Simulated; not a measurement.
# PaSb (rocksalt): which electronic and magnetic state is lowest, part 4 of 4

Which start takes PaSb (rocksalt) lowest in energy? The start comes from a prototype table, not from a measured structure.

DFT r²SCAN, scalar-relativistic, plane waves, PAW. The steps go on from the part before.

### Step 9. Going on from the lower state: volume 30.117 Å³/atom

The input, input.yaml:

```yaml
crystal:
  lattice:
    - [0.0, 2.9854172472, 2.9854172472]
    - [2.9854172472, 0.0, 2.9854172472]
    - [6.495676813, 6.495676813, -0.5248423185]
  atoms:
    - { symbol: Pa, position: [0.5, 0.5, 0.25], spin: 1.25 }
    - { symbol: Sb, position: [-9.76e-08, -9.76e-08, 1.464e-07] }
    - { symbol: Pa, position: [0.5, 0.5, 0.75], spin: -1.25 }
    - { symbol: Sb, position: [9.76e-08, 9.76e-08, 0.4999998536] }
basis:
  ecutwfc: 500
  ecutrho_ratio: 4
kpoints:
  mp_grid: { grid: [10, 10, 5] }
hamiltonian:
  xc: r2scan
scf:
  occupations: { method: gaussian, width: 0.05 }
output:
  forces: true
  stress: true
  eigenvalues: true
  populations: true
magnetization:
  spin_polarized: true
relax:
  f_tol: 0.01
  max_steps: 40
  cell: { stress_tol: 0.1, fix: [volume] }
```

Started as:

```bash
dft run input.yaml --threads 2 --pin off --max-ram 3072MiB --backend cpu --events-out ev --progress --plain --runs-dir out
```

The program printed:

```text
Warning: RAYON_NUM_THREADS=2 ignored (pool sized by the plan → 2); use --threads N
Pa: projections on atomic orbitals take those of the free atom [Xe 4f14 5d10] 5f2 6s2 6p6 6d1 7s2, of charge +0.00 (hamiltonian.pseudopotentials.projection_atoms); the dataset's partial waves leave at most 6.5e-5 of an orbital's norm unspanned inside its sphere
band count auto-derived: 46 (N_el = 56.0; filled up to band 28; 36 by the electrons, moments and atoms)
Engine: dft, aarch64-unknown-linux-gnu
Pseudopotentials: kind: paw
Pseudopotential: Pa, paw, valence charge 13, recommended cutoff 500 eV (meta_gga), Pa.paw
Pseudopotential: Sb, paw, valence charge 15, recommended cutoff 500 eV (meta_gga), Sb.paw
Functional definition: r2SCAN
  parameter k0 = 0.174
  parameter k1 = 0.065
  parameter a1 = 4.9479
  exchange = r2scan_x(k0 = k0, k1 = k1, a1 = a1)
  correlation = r2scan_c
Crystal: 4 atoms, lattice volume = 120.466 Å³
Basis set: ecut = 500 eV, 3077 PW (Γ), exchange–correlation on 128×128×288 points (64 copies of the dense FFT grid, shifted against one another)
Bands: 46, of which v1, the nominal top of the filled ones, is band 28 counted from 1 (27 counted from 0)
Symmetry: 12 space group operations
Space group: R-3m (ITA 166), of the structure as read, at distance tolerance 4.9e-5 Å
Magnetic group: BNS 166.102 (UNI 1332), of the structure as read, at distance tolerance 4.9e-5 Å
k-points: 58 of 500
Non-local potential: Pa, projectors of the file, l = 0: 3, l = 1: 2, l = 2: 2, l = 3: 3
Non-local potential: Sb, projectors of the file, l = 0: 2, l = 1: 2, l = 2: 2, l = 3: 2
PAW form: soft (Blöchl's): semilocal exchange-correlation on the pseudo side does not see the compensation charge
PAW frozen core: Pa, regenerated for the run's functional (the file was generated under x = pbe(κ = 0.804, μ = 0.2195149727645171), c = pbe(β = 0.06672455060314922))
PAW frozen core: Sb, regenerated for the run's functional (the file was generated under x = pbe(κ = 0.804, μ = 0.2195149727645171), c = pbe(β = 0.06672455060314922))
PAW one-centre angular grid: Pa, 2702 points (default); XC on 160 Gauss nodes
PAW one-centre angular grid: Sb, 590 points (default); XC on 160 Gauss nodes
Initial density: superposition of atomic densities (chi_scale 0.1, normalization cell)
Starting moments: Σ|m| = 2.5 μB on 2 of 4 sites
Starting magnetic order: antiferromagnet; a translation exchanges its spin sublattices: spin-degenerate at every k-point
Initial wavefunctions: pseudopotential atomic-orbital guess
Functional: x = r2scan, c = r2scan; τ floored in thin density (d = 2e-4 eV/Å³)
WARN: the translation (0, 0, 0.5) carries every atom to within crystal.symmetry.tolerance of an atom of its element with the starting moment reversed, but both spin channels are solved: site 3 translated lies 4.02e-7 (fractional; 2.28e-6 Å) from site 1 (counted from 0 in this solve's list of atoms, which can differ from the deck's where the deck declares a space group, asks for a supercell or sets defects), and one channel is solved only where every such distance is under 5.68e-14 (fractional). A two-channel solve makes about twice the Hamiltonian applications of a one-channel solve. Where the deck types every atom, coordinates typed digit for digit as the partner's plus the translation, between 0 and 1 (0.2553 and 0.7553), lie under that distance; relaxed ones, or ones converted from Cartesian, may not. crystal.symmetry.spin_inversion_symmetry: false solves both channels without this notice (see the input reference for what else it changes)
SCF iter   1: F=—  HF=-40315.532866 eV  |F-HF|=—  |Δ(HF+E_count)|=         —  Δρ=2.81e-2 (↑2.81e-2 ↓2.81e-2)  dr2=1.97e0  dr2_τ=2.39e-2  dr2_m=5.95e-1  M=-0.000 μB ∫|m|=1.417 μB  β_m=0.30  ethr=3.10e-3  ⟨swp⟩=6.0  Hψ=22606  notcnv=0
Mixer restart at iter 1: flushing history
preconditioner: auto → Kerker (q_TF=auto, 2.401 Å⁻¹)  [metal: Δε(μ)=0.002 eV  Ē_g=5.388 eV  σ=0.050 eV  W_gap=0.03  n_scr=28 (ndim 8)  ℏωp=15.1 eV  f_vac=0.000  D(μ)=8.43/eV (n_scr^D=98)]
spin=Collinear: Kerker preconditioning applied to the charge; magnetization (m = ρ↑ − ρ↓) channel mixes plain (no charge-response kernel on spin).
SCF iter   2: F=—  HF=-40315.604484 eV  |F-HF|=—  |Δ(HF+E_count)|=   7.16e-2  Δρ=2.03e-2 (↑2.03e-2 ↓2.03e-2)  dr2=1.14e0  dr2_τ=6.84e-3  dr2_m=2.95e-1  M=0.000 μB ∫|m|=1.451 μB  β_m=0.30  ethr=3.10e-3  ⟨swp⟩=2.0  Hψ=7144  notcnv=0  defer=1140  κ⁻¹=1.0e0(r=1)
SCF iter   3: F=—  HF=-40315.423086 eV  |F-HF|=—  |Δ(HF+E_count)|=   1.81e-1  Δρ=5.14e-3 (↑5.14e-3 ↓5.14e-3)  dr2=5.89e-2  dr2_τ=9.79e-4  dr2_m=1.32e-2  M=-0.000 μB ∫|m|=1.765 μB  β_m=0.30  ethr=2.03e-3  ⟨swp⟩=3.1  Hψ=8768  notcnv=0  defer=1140  κ⁻¹=2.7e-2(r=2)
SCF iter   4: F=—  HF=-40315.624187 eV  |F-HF|=—  |Δ(HF+E_count)|=         —  Δρ=1.12e-2 (↑1.12e-2 ↓1.12e-2)  dr2=7.04e-2  dr2_τ=3.02e-3  dr2_m=1.10e-1  M=-0.000 μB ∫|m|=2.321 μB  β_m=1.00  ethr=1.05e-4  ⟨swp⟩=3.6  Hψ=7825  notcnv=0  defer=1070
Mixer restart at iter 4: flushing history
SCF iter   5: F=—  HF=-40315.686118 eV  |F-HF|=—  |Δ(HF+E_count)|=   6.19e-2  Δρ=4.34e-3 (↑4.34e-3 ↓4.34e-3)  dr2=4.37e-2  dr2_τ=7.58e-4  dr2_m=1.17e-2  M=-0.000 μB ∫|m|=2.663 μB  β_m=0.30  ethr=8.93e-5  ⟨swp⟩=2.8  Hψ=9798  notcnv=0  defer=1070
SCF iter   6: F=—  HF=-40315.719207 eV  |F-HF|=—  |Δ(HF+E_count)|=   3.31e-2  Δρ=4.18e-3 (↑4.18e-3 ↓4.18e-3)  dr2=3.98e-2  dr2_τ=2.19e-4  dr2_m=1.13e-2  M=-0.000 μB ∫|m|=2.747 μB  β_m=0.30  ethr=7.80e-5  ⟨swp⟩=2.1  Hψ=6808  notcnv=0  defer=1306  κ⁻¹=1.0e0(r=1)
SCF iter   7: F=—  HF=-40315.827614 eV  |F-HF|=—  |Δ(HF+E_count)|=   1.08e-1  Δρ=2.18e-3 (↑2.18e-3 ↓2.18e-3)  dr2=1.73e-2  dr2_τ=1.15e-4  dr2_m=2.80e-3  M=-0.000 μB ∫|m|=3.123 μB  β_m=0.30  ethr=7.11e-5  ⟨swp⟩=3.0  Hψ=9773  notcnv=0  defer=1306  κ⁻¹=4.7e-2(r=2)
SCF iter   8: F=—  HF=-40315.823413 eV  |F-HF|=—  |Δ(HF+E_count)|=   4.20e-3  Δρ=1.10e-3 (↑1.10e-3 ↓1.10e-3)  dr2=4.02e-3  dr2_τ=3.81e-5  dr2_m=4.69e-4  M=-0.000 μB ∫|m|=3.410 μB  β_m=0.30  ethr=3.09e-5  ⟨swp⟩=3.0  Hψ=9983  notcnv=0  defer=1374  κ⁻¹=8.1e-3(r=3)
SCF iter   9: F=—  HF=-40315.836044 eV  |F-HF|=—  |Δ(HF+E_count)|=   1.26e-2  Δρ=7.25e-4 (↑7.25e-4 ↓7.25e-4)  dr2=1.05e-3  dr2_τ=5.38e-5  dr2_m=3.86e-4  M=-0.000 μB ∫|m|=3.199 μB  β_m=0.30  ethr=7.18e-6  ⟨swp⟩=2.3  Hψ=10297  notcnv=0  defer=1202  κ⁻¹=2.8e-3(r=4)
SCF iter  10: F=—  HF=-40315.838015 eV  |F-HF|=—  |Δ(HF+E_count)|=   1.97e-3  Δρ=2.67e-4 (↑2.67e-4 ↓2.67e-4)  dr2=2.80e-4  dr2_τ=8.65e-7  dr2_m=3.23e-5  M=-0.000 μB ∫|m|=3.268 μB  β_m=0.30  ethr=1.88e-6  ⟨swp⟩=2.0  Hψ=9473  notcnv=0  defer=1202  κ⁻¹=7.5e-4(r=5)
SCF iter  11: F=—  HF=-40315.838080 eV  |F-HF|=—  |Δ(HF+E_count)|=   6.46e-5  Δρ=3.04e-4 (↑3.04e-4 ↓3.04e-4)  dr2=1.82e-4  dr2_τ=5.70e-6  dr2_m=7.09e-5  M=-0.000 μB ∫|m|=3.250 μB  β_m=0.30  ethr=5.00e-7  ⟨swp⟩=2.0  Hψ=9484  notcnv=0  defer=1202  κ⁻¹=5.3e-4(r=6)
SCF iter  12: F=—  HF=-40315.838577 eV  |F-HF|=—  |Δ(HF+E_count)|=   4.98e-4  Δρ=5.69e-5 (↑5.69e-5 ↓5.69e-5)  dr2=5.26e-6  dr2_τ=8.63e-8  dr2_m=1.71e-6  M=-0.000 μB ∫|m|=3.288 μB  β_m=0.30  ethr=3.25e-7  ⟨swp⟩=2.0  Hψ=8593  notcnv=0  defer=1202  κ⁻¹=1.8e-5(r=7)
SCF iter  13: F=—  HF=-40316.292343 eV  |F-HF|=—  |Δ(HF+E_count)|=         —  Δρ=1.56e-2 (↑1.56e-2 ↓1.56e-2)  dr2=1.32e-1  dr2_τ=1.48e-2  dr2_m=2.01e-1  M=-0.000 μB ∫|m|=2.375 μB  β_m=1.00  ethr=9.40e-9  ⟨swp⟩=2.0  Hψ=8590  notcnv=0  defer=1202
Mixer restart at iter 13: flushing history
SCF iter  14: F=—  HF=-40315.420645 eV  |F-HF|=—  |Δ(HF+E_count)|=         —  Δρ=3.79e-3 (↑3.79e-3 ↓3.79e-3)  dr2=1.98e-2  dr2_τ=6.39e-4  dr2_m=1.17e-2  M=-0.000 μB ∫|m|=2.031 μB  β_m=1.00  ethr=8.93e-5  ⟨swp⟩=3.3  Hψ=10211  notcnv=0  defer=1202
Mixer restart at iter 14: flushing history
SCF iter  15: F=—  HF=-40315.530465 eV  |F-HF|=—  |Δ(HF+E_count)|=         —  Δρ=4.82e-3 (↑4.82e-3 ↓4.82e-3)  dr2=9.94e-3  dr2_τ=1.95e-3  dr2_m=1.67e-2  M=-0.000 μB ∫|m|=2.204 μB  ethr=8.93e-5  ⟨swp⟩=3.1  Hψ=9516  notcnv=0  defer=862
Mixer restart at iter 15: flushing history
SCF iter  16: F=—  HF=-40315.838581 eV  |F-HF|=—  |Δ(HF+E_count)|=         —  Δρ=4.66e-5 (↑4.66e-5 ↓4.66e-5)  dr2=4.03e-6  dr2_τ=6.31e-8  dr2_m=1.32e-6  M=-0.000 μB ∫|m|=3.288 μB  β_m=0.30  ethr=9.40e-9  ⟨swp⟩=3.9  Hψ=10480  notcnv=0  defer=1069
SCF iter  17: F=—  HF=-40315.838586 eV  |F-HF|=—  |Δ(HF+E_count)|=   4.81e-6  Δρ=3.70e-5 (↑3.70e-5 ↓3.70e-5)  dr2=2.65e-6  dr2_τ=1.67e-8  dr2_m=8.15e-7  M=-0.000 μB ∫|m|=3.289 μB  β_m=0.30  ethr=7.20e-9  ⟨swp⟩=2.1  Hψ=6966  notcnv=0  defer=1069  κ⁻¹=1.0e0(r=1)
SCF iter  18: F=—  HF=-40315.838598 eV  |F-HF|=—  |Δ(HF+E_count)|=   1.20e-5  Δρ=2.49e-5 (↑2.49e-5 ↓2.49e-5)  dr2=1.98e-6  dr2_τ=1.52e-8  dr2_m=3.48e-7  M=-0.000 μB ∫|m|=3.291 μB  β_m=0.30  ethr=4.74e-9  ⟨swp⟩=2.0  Hψ=8590  notcnv=0  defer=1069  κ⁻¹=3.2e-1(r=2)
SCF iter  19: F=—  HF=-40315.838602 eV  |F-HF|=—  |Δ(HF+E_count)|=   4.75e-6  Δρ=2.13e-5 (↑2.13e-5 ↓2.13e-5)  dr2=2.03e-6  dr2_τ=1.37e-8  dr2_m=1.89e-7  M=-0.000 μB ∫|m|=3.293 μB  β_m=0.30  ethr=3.54e-9  ⟨swp⟩=2.0  Hψ=8561  notcnv=0  defer=1069  κ⁻¹=4.9e-3(r=3)
SCF iter  20: F=—  HF=-40315.838603 eV  |F-HF|=—  |Δ(HF+E_count)|=   3.12e-7  Δρ=1.84e-5 (↑1.84e-5 ↓1.84e-5)  dr2=1.54e-6  dr2_τ=8.97e-9  dr2_m=1.41e-7  M=-0.000 μB ∫|m|=3.293 μB  β_m=0.30  ethr=3.54e-9  ⟨swp⟩=1.1  Hψ=5358  notcnv=0  defer=1069  κ⁻¹=4.8e-3(r=4)
SCF iter  21: F=—  HF=-40315.838603 eV  |F-HF|=—  |Δ(HF+E_count)|=   5.82e-7  Δρ=4.23e-6 (↑4.23e-6 ↓4.23e-6)  dr2=6.64e-8  dr2_τ=8.35e-10  dr2_m=5.29e-9  M=-0.000 μB ∫|m|=3.294 μB  β_m=0.30  ethr=2.75e-9  ⟨swp⟩=2.2  Hψ=8624  notcnv=0  defer=1069  κ⁻¹=5.8e-5(r=5)
SCF iter  22: F=—  HF=-40315.838603 eV  |F-HF|=—  |Δ(HF+E_count)|=   1.39e-7  Δρ=3.83e-6 (↑3.82e-6 ↓3.83e-6)  dr2=5.16e-8  dr2_τ=3.27e-10  dr2_m=6.35e-9  M=-0.000 μB ∫|m|=3.294 μB  β_m=0.30  ethr=1.19e-10  ⟨swp⟩=2.0  Hψ=8468  notcnv=0  defer=1069  κ⁻¹=2.7e-5(r=6)
SCF iter  23: F=—  HF=-40315.838603 eV  |F-HF|=—  |Δ(HF+E_count)|=   1.26e-7  Δρ=3.79e-6 (↑3.79e-6 ↓3.79e-6)  dr2=4.67e-8  dr2_τ=4.25e-10  dr2_m=8.31e-9  M=-0.000 μB ∫|m|=3.294 μB  β_m=0.30  ethr=9.22e-11  ⟨swp⟩=2.1  Hψ=8572  notcnv=0  defer=1069  κ⁻¹=2.0e-5(r=7)
SCF iter  24: F=—  HF=-40315.838603 eV  |F-HF|=—  |Δ(HF+E_count)|=   9.62e-9  Δρ=1.45e-6 (↑1.45e-6 ↓1.45e-6)  dr2=5.90e-9  dr2_τ=4.48e-11  dr2_m=1.20e-9  M=-0.000 μB ∫|m|=3.294 μB  β_m=0.30  ethr=8.34e-11  ⟨swp⟩=2.0  Hψ=8517  notcnv=0  defer=1069  κ⁻¹=1.7e-5(r=8)
SCF iter  25: F=-40315.838603 eV  HF=-40315.838603 eV  |F-HF|=6.39e-9  |Δ(HF+E_count)|=   1.88e-8  Δρ=1.67e-6 (↑1.67e-6 ↓1.67e-6)  dr2=9.75e-9  dr2_τ=8.04e-11  dr2_m=1.40e-9  M=-0.000 μB ∫|m|=3.294 μB  ethr=1.05e-11  ⟨swp⟩=7.7  Hψ=27954  notcnv=0
SCF 1 converged in 25 iterations: F = -40315.838603 eV  dr2 = 9.75e-9
relax step   1: F+E_penalty+E_count = -40315.83860348 eV  Δ(F+E_penalty+E_count) = +0.000e0 eV  max|allowed force component| = 6.845e-6 eV/Å  Δτ_max = 0.0000 Å  P = -0.000 GPa  Ω = 120.466 Å³  fix = [volume]  reactions: volume -0.000 GPa  (25 SCF iters, dr2 threshold 1.00e-7 eV, accepted)
[... 18 lines left out ...]
relax step   2: F+E_penalty+E_count = -40315.83915304 eV  Δ(F+E_penalty+E_count) = -5.496e-4 eV  max|allowed force component| = 1.387e-5 eV/Å  Δτ_max = 0.0000 Å  P = +0.057 GPa  Ω = 120.466 Å³  energy of the carried Pulay correction = +6.773e-6 eV  fix = [volume]  reactions: volume +0.057 GPa  (8 SCF iters, dr2 threshold 8.77e-8 eV, accepted)
[... 15 lines left out ...]
relax step   3: F+E_penalty+E_count = -40315.83915004 eV  Δ(F+E_penalty+E_count) = +3.004e-6 eV  max|allowed force component| = 1.383e-5 eV/Å  Δτ_max = 0.0000 Å  P = +0.057 GPa  Ω = 120.466 Å³  fix = [volume]  reactions: volume +0.057 GPa  stress off target by 2.01e-2 GPa on what of the cell is left free  SCF on the basis re-selected at this cell (its energy is not comparable with the rows above)  (9 SCF iters)
basis re-selected at this cell: Δ(F+E_penalty+E_count) = +3.004e-6 eV, ΔP = -0.000 GPa vs the last step (what re-selecting the basis moved, of the pressure what is left beyond the Pulay correction that the steps carried, after the strain that the cell walked since its last selection, with what the two solves' SCF thresholds leave and, on support functions, any second-order correction that the steps lacked; it is no measure of the basis error at this ecutwfc). This SCF's stress stands 2.01e-2 GPa from its target on what of the cell is left free (relax.cell.stress_tol is 1.00e-1 GPa) and its largest allowed force component is 1.38e-5 eV/Å (relax.f_tol is 1.00e-2 eV/Å): within both
SCF converged after 9 iterations
Stability not checked: this state was not tested for a lower state beside it, because the mixer in use, unlike msr1, does not test its closes by its own steps (another_mixer; see scf.mixing.algorithm and scf.lower_state_search)
Magnetization: 0.0000 μB (28.0000 up, 28.0000 down)
Absolute magnetization: 3.2730 μB (∫|ρ↑−ρ↓|, with the PAW one-centre terms)
Spin contamination: 1.4416 ħ² per cell (⟨S²⟩ above its minimum at these occupations)
Per-site moments (μB) at R_I (Å): [(1.157914221392306, 1.2873859579710838), (-3.0047434850685974e-7, 1.287384778052117), (-1.1579126232395047, 1.287384778052117), (-3.0047434851822004e-7, 1.2873847780521175)]
Free energy (F): -40315.839150 eV
Harris-Foulkes:  -40315.839150 eV  (|F-HF|=1.46e-11)
Internal energy: -40315.838322 eV  (E = F + TS)
E sigma→0 (E₀):  -40315.838736 eV
Entropy (-TS):   -0.000828 eV (-0.207 meV/atom)
Fermi energy:    13.405387 eV
--- Per-component energies (eV) ---
  E_band       = -317.379542
  E_kinetic    = 905.961921
  E_local      = -4036.136751  (includes V_loc(G=0)·N_el)
  E_nonlocal   = 1118.946106
  E_hartree    = 1738.963230
  E_xc         = -689.418308
  E_vxc        = -586.016934  (∫ρ·V_xc dr)
  E_paw        = -34186.513835  (= ΣΔE_a)
  E_vpaw       = -1231.196282  (= ΣTr[D̂ρ^β])
  E_aug_tail   = 0.000002  (compensation charges beyond the density's cutoff)
  E_vtau       = 33.135871  (kinetic-family band-sum trace: ∫τ·v_τ [+ j·A + Jᵃ·Aᵃ] dr)
  E_ewald      = -5169.046651
  E_core_change = 1.405964  (= ΣΔE_core)
  E_smearing   = -0.000828  (= −TS)
  E_closure    = 0.000000  (closes the sum)
  Σ components = -40315.839150   (vs F -40315.839150, Δ=0.00e0)
--- Forces (eV/Å), atoms counted from 1 ---
  atom   1  Pa     0.00000000     0.00000000    -0.00000000
  atom   2  Sb     0.00001383     0.00001383    -0.00001383
  atom   3  Pa    -0.00000000     0.00000000     0.00000000
  atom   4  Sb    -0.00001383    -0.00001383     0.00001383
  max |Σ_I F_I| component: 3.39e-21 eV/Å
--- Stress (GPa, compression-positive) ---
        0.056779      -0.010027       0.010027
       -0.010027       0.056779       0.010027
        0.010027       0.010027       0.056779
  P = ⅓ Tr σ = 0.0568 GPa (0.568 kbar)
--- Band table (eV; the first three rows and the last of 116) ---
  k-point 0 ↑: bands = ["-30.1824", "-29.5298", "-15.9172", "-15.9172", "-15.9108", "-15.9108", "-15.8624", "-15.8624", "-15.8607", "-15.8607", "-15.8578", "-15.8562", "-6.5700", "-6.2506", "-6.2506", "-5.7537", "-5.7083", "-5.7083", "2.4536", "4.4618", "8.1307", "10.8580", "10.8580", "11.8782", "12.1252", "12.1252", "12.9554", "13.3164", "14.0179", "14.0179", "14.1241", "14.1271", "14.1271", "14.4023", "14.4023", "14.5301", "14.7721", "14.7721", "14.8241", "15.0547", "15.0966", "15.0966", "16.1784", "16.1784", "16.3481", "16.4987"]
[... 3 lines left out ...]
--- Relaxed structure (2 steps of the walk, 2 accepted, 1 SCFs on fresh bases) ---
  F+E_penalty+E_count = -40315.83915004 eV   max|allowed force component| = 1.383e-5 eV/Å   (the final SCF, on the basis selected at the relaxed cell)
  cell:  # Å, volume = 120.4660 Å³
    - [-1.1069668619245743e-11, 2.9923979535588914, 2.992397953581031]
    - [2.9923979535588914, -1.1069672088692695e-11, 2.992397953581031]
    - [6.479334626021136, 6.479334626021136, -0.4945387188314462]
  atoms:
    - { symbol: Pa, position: [0.49999999999999994, 0.49999999999999994, 0.25] }
    - { symbol: Sb, position: [1.9729729216002514e-7, 1.9729729216002514e-7, -2.9594593824003774e-7] }
    - { symbol: Pa, position: [0.4999999999999998, 0.4999999999999998, 0.75] }
    - { symbol: Sb, position: [-1.9729729219819525e-7, -1.9729729219819525e-7, 0.5000002959459382] }
--- Löwdin populations: 4 sites ---
  site symbol       q [e]    m [muB]
     0     Pa     13.1736     1.5943
     1     Sb     14.7757    -0.0000
     2     Pa     13.1736    -1.5943
     3     Sb     14.7757    -0.0000
  spilling = 0.001812 (of n_electrons = 56.000000)
```

Run time: 2.9 min. Hardware: 2 threads of Arm Neoverse V2, shared host; peak memory 1.4 GiB.

Relaxation path:

```csv
step,energy from step 1 (meV/atom),largest force component (eV/Å),pressure (GPa),volume (Å³/atom)
1,0.0,0.000,0.00,30.117
2,-0.1,0.000,0.06,30.117
3,-0.1,0.000,0.06,30.117
```

Step 1 is the start. Step 3 repeats the geometry before it on a plane-wave basis chosen anew for the final cell, which leaves the energy as it was.

In short: volume 30.117 Å³/atom, pressure 0.06 GPa, metallic, moments in the atoms' spheres Pa 1.16, -1.16 μB.

### Step 10. What came out

The summary covers parts 1 to 4.

| quantity | value |
| --- | --- |
| lowest magnetic start | antiferromagnetic, doubled cell, propagation vector (0, 0, 1/2) |
| next in this table | 26.1 meV/atom higher |

The lowest state comes from the start «antiferromagnetic, doubled cell, propagation vector (0, 0, 1/2)»; the next lies 26.1 meV/atom higher. Only a few orders and starts were tried, so a lower state isn't excluded. Spin–orbit coupling is left out, though the cell holds Pa; in elements this heavy it can shift levels and gaps by tenths of an eV. A run loses the moments it was seeded with; other starts can end magnetic.
